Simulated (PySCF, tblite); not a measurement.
# C5H6BCl3: geometry, infrared bands and NMR shifts

What infrared bands and NMR shifts should C5H6BCl3 (`C=C(/C=C\CCl)B(Cl)Cl`) show?

Programs: tblite 0.8.0 and PySCF 2.14.0, with density-fitted response routines of our own. Each step states its level of theory. These are calculated values for one molecule in the gas phase, unless marked as measured. Atoms count from 0, in the outputs and in this text.

### Step 1. Starting geometry

15 atoms, charge 0, multiplicity 1; geometry from: force field or distance geometry start.

Bonds of the start (Å): C0–C1 1.34, C1–C2 1.49, C2–C3 1.33, C3–C4 1.50, C4–Cl5 1.77, C1–B6 1.58, B6–Cl7 1.84, B6–Cl8 1.84, C0–H9 1.09, C0–H10 1.08, C2–H11 1.09, C3–H12 1.10, C4–H13 1.12, C4–H14 1.10.

### Step 2. Geometry optimisation with GFN2-xTB

What the job is given:

```
{"job": {"kind": "relax", "xc": "GFN2-xTB", "basis": "xTB"}, "charge": 0, "multiplicity": 1}
C     -1.157600    -1.619000    -0.599300
C     -0.851400    -0.345600    -0.331500
C     -0.803300     0.081300     1.090900
C      0.310700     0.434700     1.722000
C      1.670700     0.373500     1.103000
Cl     2.928700     0.741700     2.295500
B     -0.595500     0.701800    -1.481800
Cl    -0.501300     0.185100    -3.246100
Cl    -0.485200     2.500100    -1.094600
H     -1.368000    -2.323500     0.203500
H     -1.239600    -1.979400    -1.617900
H     -1.744000     0.060100     1.648000
H      0.228400     0.708400     2.784400
H      1.746400     1.119600     0.274900
H      1.856700    -0.631000     0.687700
```

On the command line:

```sh
$ OMP_NUM_THREADS=1 python probes_run.py task.json out
```

This one command runs all jobs of the session in turn.

What it wrote:

```text
step      E/eV     max force
  0    -779.33747    1.892
  1    -779.46511    1.516
  2    -779.59317    0.974
  3    -779.61569    0.589
  4    -779.62611    0.253
  5    -779.63102    0.168
  6    -779.63310    0.134
  7    -779.63476    0.116
  8    -779.63572    0.103
  9    -779.63668    0.088
 10    -779.63750    0.073
 11    -779.63818    0.072
 12    -779.63870    0.064
 13    -779.63916    0.060
 14    -779.63953    0.055
 15    -779.63984    0.042
 16    -779.64011    0.036
 17    -779.64034    0.031
 18    -779.64052    0.037
 19    -779.64062    0.029
 20    -779.64069    0.022
 21    -779.64076    0.024
 22    -779.64083    0.022
 23    -779.64091    0.025
 24    -779.64098    0.030
 25    -779.64107    0.030
 26    -779.64120    0.031
 27    -779.64138    0.040
 28    -779.64160    0.049
 29    -779.64180    0.042
 30    -779.64196    0.030
 31    -779.64210    0.031
 32    -779.64223    0.033
 33    -779.64235    0.035
 34    -779.64248    0.039
 35    -779.64260    0.037
 36    -779.64273    0.032
 37    -779.64287    0.031
 38    -779.64301    0.033
 39    -779.64315    0.040
 40    -779.64337    0.050
 41    -779.64376    0.064
 42    -779.64453    0.109
 43    -779.64583    0.154
 44    -779.64808    0.170
 45    -779.65219    0.202
 46    -779.65851    0.153
 47    -779.63498    0.900
 48    -779.66487    0.121
 49    -779.66835    0.123
 50    -779.66975    0.487
 51    -779.67613    0.122
 52    -779.67965    0.136
 53    -779.67646    0.532
 54    -779.68688    0.141
 55    -779.69035    0.144
 56    -779.69075    0.562
 57    -779.70000    0.085
 58    -779.70279    0.078
 59    -779.70543    0.288
 60    -779.70736    0.119
 61    -779.70858    0.090
 62    -779.71242    0.095
 63    -779.71429    0.102
 64    -779.71551    0.093
 65    -779.71617    0.085
 66    -779.71681    0.066
 67    -779.71723    0.063
 68    -779.71748    0.050
 69    -779.71770    0.043
 70    -779.71794    0.032
 71    -779.71809    0.031
 72    -779.71825    0.025
 73    -779.71837    0.022
 74    -779.71848    0.024
 75    -779.71860    0.025
 76    -779.71872    0.027
 77    -779.71886    0.028
 78    -779.71902    0.029
 79    -779.71922    0.040
 80    -779.71948    0.046
 81    -779.71979    0.046
 82    -779.72010    0.034
 83    -779.72035    0.036
 84    -779.72057    0.041
 85    -779.72076    0.039
 86    -779.72095    0.047
 87    -779.72117    0.041
 88    -779.72161    0.053
 89    -779.72194    0.057
 90    -779.72235    0.052
 91    -779.72274    0.052
 92    -779.72318    0.059
 93    -779.72362    0.056
 94    -779.72394    0.037
 95    -779.72411    0.034
 96    -779.72419    0.034
 97    -779.72427    0.024
 98    -779.72436    0.015
 99    -779.72443    0.017
100    -779.72449    0.023
101    -779.72454    0.025
102    -779.72459    0.018
103    -779.72464    0.014
104    -779.72466    0.008
```

Along the way: (not every step is listed)

```csv
step,energy from step 0 (eV),largest force (eV/Å)
0,0.0000,1.8916
1,-0.1276,1.5157
2,-0.2557,0.9745
3,-0.2782,0.5894
4,-0.2886,0.2530
5,-0.2935,0.1676
6,-0.2956,0.1335
7,-0.2973,0.1162
8,-0.2982,0.1031
17,-0.3029,0.0307
26,-0.3037,0.0312
35,-0.3051,0.0368
44,-0.3106,0.1704
53,-0.3390,0.5316
62,-0.3749,0.0955
71,-0.3806,0.0306
80,-0.3820,0.0463
89,-0.3845,0.0574
98,-0.3869,0.0146
99,-0.3870,0.0172
100,-0.3870,0.0232
101,-0.3871,0.0245
102,-0.3871,0.0185
103,-0.3872,0.0137
104,-0.3872,0.0081
```

Close pairs (by a distance rule), those that changed most:

```csv
bond,before (Å),after (Å),change (Å)
B6–Cl7,1.841,1.718,-0.123
B6–Cl8,1.843,1.725,-0.118
C4–Cl5,1.772,1.800,+0.028
C4–H13,1.117,1.090,-0.027
C3–H12,1.100,1.081,-0.019
C4–H14,1.103,1.089,-0.014
C2–H11,1.093,1.082,-0.012
C1–B6,1.577,1.565,-0.011
```

The end geometry stands in the next job.

### Step 3. Vibrational analysis with GFN2-xTB

What the job is given:

```
{"job": {"kind": "ir", "xc": "GFN2-xTB", "basis": "xTB"}, "charge": 0, "multiplicity": 1}
C     -1.266099    -1.698561    -0.534417
C     -0.837118    -0.449715    -0.306194
C     -0.774191     0.036787     1.086925
C      0.284225     0.582101     1.676036
C      1.632115     0.726390     1.067826
Cl     2.761577    -0.397693     1.904331
B     -0.491246     0.520851    -1.484750
Cl    -0.261199    -0.069867    -3.081473
Cl    -0.392986     2.222333    -1.220154
H     -1.545278    -2.358340     0.271059
H     -1.337005    -2.094997    -1.532905
H     -1.685517    -0.084113     1.657131
H      0.217989     0.893840     2.709173
H      2.038814     1.727211     1.211231
H      1.651505     0.451763     0.014680
```

What it wrote:

```text
mode    cm-1     km/mol
  1      16.8      0.67
  2      20.6      1.07
  3      63.3      0.66
  4     101.4      1.48
  5     132.5      0.91
  6     189.9      1.99
  7     229.4      3.17
  8     268.2      0.63
  9     307.0      1.25
 10     358.3      0.32
 11     411.9      4.99
 12     481.7     14.43
 13     542.7      2.83
 14     611.5     10.31
 15     682.4     14.98
 16     708.7     11.12
 17     777.1     92.33
 18     812.4     18.79
 19     892.7     16.22
 20     913.9      0.90
 21     923.7     16.62
 22     927.7      6.83
 23     964.8     81.60
 24    1046.1      1.23
 25    1122.4      7.25
 26    1198.4      5.94
 27    1220.6     24.71
 28    1257.4     11.92
 29    1335.4     11.97
 30    1396.0     19.03
 31    1425.4      1.21
 32    1612.6     23.91
 33    1693.3      1.18
 34    2980.4      1.44
 35    2997.2     13.64
 36    3055.1      9.16
 37    3077.5     17.29
 38    3097.2      7.44
 39    3129.8     20.54
```

The strongest bands and the atoms that carry them (share of the mass-weighted mode):

```csv
cm⁻¹,km/mol,atoms
777,92.3,B6 79 %
812,18.8,"H11 29 %, H12 18 %, C2 15 %"
965,81.6,"B6 30 %, H9 24 %, H10 19 %, C0 14 %"
1221,24.7,"H14 46 %, H13 18 %, C1 14 %"
1396,19.0,"H10 42 %, H9 39 %, C1 11 %"
1613,23.9,"C1 48 %, C0 43 %"
3078,17.3,H12 83 %
3130,20.5,"H10 66 %, H9 25 %"
```

### Step 4. Nuclear shieldings: PBE0/pcSseg-1

The job, as its differences from that of step 3:

```diff
@@ -1,2 +1,2 @@
-{"job": {"kind": "ir", "xc": "GFN2-xTB", "basis": "xTB"}, "charge": 0, "multiplicity": 1}
+{"job": {"kind": "nmr", "xc": "PBE0", "basis": "pcSseg-1"}, "charge": 0, "multiplicity": 1}
 C     -1.266099    -1.698561    -0.534417
```

Level: GIAO PBE0/pcSseg-1 NMR shielding, non-relativistic, gas phase.

What it wrote:

```text
coarse grid: 15112 points
cycle   1  E = -1598.7400744454  dE =  1.196e+00  |g| = 3.731e-01  |ddm| = 3.673e+00
cycle   2  E = -1598.7400220502  dE =  5.240e-05  |g| = 4.002e-01  |ddm| = 7.953e-01
cycle   3  E = -1598.7789396692  dE = -3.892e-02  |g| = 7.131e-02  |ddm| = 4.133e-01
cycle   4  E = -1598.7799195557  dE = -9.799e-04  |g| = 4.062e-02  |ddm| = 1.064e-01
cycle   5  E = -1598.7803253781  dE = -4.058e-04  |g| = 1.070e-02  |ddm| = 4.075e-02
cycle   6  E = -1598.7803528976  dE = -2.752e-05  |g| = 2.363e-03  |ddm| = 1.109e-02
cycle   7  E = -1598.7803540029  dE = -1.105e-06  |g| = 1.174e-03  |ddm| = 2.914e-03
final grid: 134720 points
cycle   8  E = -1598.8288420467  dE = -4.749e-05  |g| = 7.985e-03  |ddm| = 3.393e-02
cycle   9  E = -1598.8288383459  dE =  3.701e-06  |g| = 8.366e-03  |ddm| = 1.464e-02
cycle  10  E = -1598.8288564119  dE = -1.807e-05  |g| = 1.444e-03  |ddm| = 8.399e-03
cycle  11  E = -1598.8288568151  dE = -4.033e-07  |g| = 4.419e-04  |ddm| = 1.570e-03
cycle  12  E = -1598.8288568634  dE = -4.826e-08  |g| = 1.081e-04  |ddm| = 4.754e-04
cycle  13  E = -1598.8288568662  dE = -2.845e-09  |g| = 2.877e-05  |ddm| = 1.276e-04
cycle  14  E = -1598.8288568664  dE = -1.837e-10  |g| = 8.908e-06  |ddm| = 3.224e-05
converged SCF energy = -1598.8288568664

GIAO shielding tensors (ppm)
atom      isotropic    diamagn.    paramagn.     s11        s22        s33       span
  0 C       35.936     251.816    -215.880    -79.657     26.195    161.269    240.926
  1 C       34.128     259.088    -224.960    -73.645     18.468    157.561    231.206
  2 C       46.508     253.216    -206.708    -60.114     56.156    143.481    203.595
  3 C       47.990     255.569    -207.579    -63.527     54.066    153.432    216.958
  4 C      138.811     246.261    -107.449    112.463    133.722    170.249     57.785
  5 Cl     821.378    1145.221    -323.844    630.392    745.652   1088.089    457.697
  6 B       46.479     190.455    -143.976     22.777     30.709     85.952     63.175
  7 Cl     717.857    1147.524    -429.667    435.203    763.740    954.628    519.424
  8 Cl     684.000    1147.894    -463.894    416.388    707.683    927.927    511.539
  9 H       25.160      30.320      -5.161     21.665     24.597     29.217      7.552
 10 H       24.707      30.233      -5.527     21.021     23.341     29.758      8.737
 11 H       25.053      30.977      -5.924     23.289     24.587     27.283      3.994
 12 H       25.678      30.601      -4.923     24.057     25.110     27.866      3.808
 13 H       27.670      28.308      -0.638     21.856     27.952     33.201     11.345
 14 H       27.910      29.972      -2.062     21.554     25.481     36.694     15.141
```

Wall time 41 s (1 thread of Arm Neoverse V1, shared host); peak memory 0.89 GiB.

The references, computed at this level on geometries of the same kind, shield at (ppm): 1H TMS 31.72, 13C TMS 186.9, 11B BF3·OEt2 100.1, 35Cl HCl 950. Their shielding less the atom's gives the shift. The references are single molecules in the gas phase. Atoms listed in one row are averaged.

```csv
atoms,environment,σ (ppm),δ (ppm),δ scaled to CDCl3
C1,fully substituted alkene carbon,34.1,152.8,147.2
C0,terminal =CH2 carbon,35.9,151.0,145.5
C2,alkene CH,46.5,140.4,135.1
C3,alkene CH,48.0,138.9,133.7
C4,allylic sp3 CH2 bonded to Cl,138.8,48.1,45.0
H10,hydrogen on a terminal =CH2 carbon,24.71,7.01,6.71
H11,hydrogen on an alkene CH,25.05,6.66,6.39
H9,hydrogen on a terminal =CH2 carbon,25.16,6.56,6.29
H12,hydrogen on an alkene CH,25.68,6.04,5.80
"H13, H14",hydrogen on an allylic sp3 CH2 bonded to Cl,27.79,3.93,3.81
"Cl7, Cl8",chlorine bonded to B,701,249,–
Cl5,chlorine bonded to C,821,128,–
B6,"boron bonded to C, 2 Cl",46.5,53.6,–
```

The scaled column applies a straight-line fit of computed shieldings to shifts measured in CDCl3, with any fitted terms for Cl, Br or S neighbours (root-mean-square error 0.16 ppm for H, 1.9 ppm for C).

Charges from the same density, by scheme (e):

```csv
atoms,Mulliken,IAO,Hirshfeld,ESP fit
C0,-0.03,-0.23,-0.05,-0.50
C1,-0.48,-0.14,-0.08,0.45
C2,-0.05,-0.14,-0.05,-0.50
C3,-0.14,-0.14,-0.05,0.04
C4,-0.18,-0.23,-0.04,-0.47
Cl5,-0.16,-0.12,-0.08,-0.11
B6,0.52,0.10,0.15,0.00
"Cl7, Cl8",-0.17,-0.03,-0.04,-0.07
```

Mayer bond orders: C0–C1 1.91, C1–C2 1.03, C2–C3 1.92, C3–C4 1.04, C4–Cl5 0.97, C1–B6 0.95, B6–Cl7 1.15, B6–Cl8 1.16.

### Step 5. What came out

| quantity | value |
| --- | --- |
| strongest single infrared mode (GFN2-xTB) | 777 cm⁻¹, 92 km/mol |
| zero-point energy (GFN2-xTB) | 61.4 kcal/mol |
| 13C shifts against TMS (PBE0/pcSseg-1) | 152.8, 151.0, 140.4, 138.9, 48.1 ppm |
| 1H shifts against TMS (PBE0/pcSseg-1, means over atoms taken as alike) | 7.01, 6.66, 6.56, 6.04, 3.93 ppm |
| 35Cl shifts against HCl (PBE0/pcSseg-1, means over atoms taken as alike) | 249, 128 ppm |
| 11B shifts against BF3·OEt2 (PBE0/pcSseg-1) | 53.6 ppm |

The optimisation took 104 steps and gained 0.387 eV; among the close pairs (by a distance rule), B6–Cl7 changed most, from 1.841 to 1.718 Å. No mode is imaginary among the 39: a minimum at this level. The strongest single mode, at 777 cm⁻¹, moves mainly B6. Unscaled tight-binding wavenumbers are off by several per cent, some by more. Its intensities can rank the bands wrongly. At PBE0/pcSseg-1: The largest span, 515 ppm, is at Cl7, Cl8, where the paramagnetic term is -447 ppm.
